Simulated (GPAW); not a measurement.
## ZrB in GPAW: the effect of strain biaxial xy

The system is ZrB.

```xyz
2
Lattice="0.0000 2.2320 2.3250 2.2320 0.0000 2.3250 2.2320 2.2320 0.0000" Properties=species:S:1:pos:R:3 pbc="T T T"
Zr    0.0000    0.0000    0.0000
B     2.2320    2.2320    2.3250
```

Alike in all runs:

| Item | Value |
| --- | --- |
| Program | GPAW 26.7.0 |
| Task | single point |
| Functional | PBEsol |
| Potentials or basis | PAW data sets generated in the run's folder for this functional |
| Cutoff | 800 eV |
| Basis | pw |
| k mesh | 10 × 10 × 10 |
| Occupations | fermi-dirac, width 0.05 eV |
| Spin | no spin polarisation |
| Maxiter | 150 |

Question: One run gave: pressure 40.4 GPa. Which strain biaxial xy did it use?
A. 0.02
B. 0
C. -0.02
D. -0.01
E. -0.04

Answer: C.

| strain biaxial xy | pressure (GPa) |
| --- | --- |
| -0.04 | 54.1 |
| -0.02 | 40.4 |
| -0.01 | 34.3 |
| 0 | 28.6 |
| 0.01 | 23.4 |
| 0.02 | 18.6 |
| 0.04 | 10.3 |

Caveats: the density grid can change from cell to cell, which puts small steps into energies and stress.

Timing: 7 timed runs behind this (PBEsol single point; inputs of 2 atoms) took 23 to 46 s of wall time each (median 45 s), on one thread of Arm Neoverse V2. The hosts were shared with other jobs, which can slow a run.
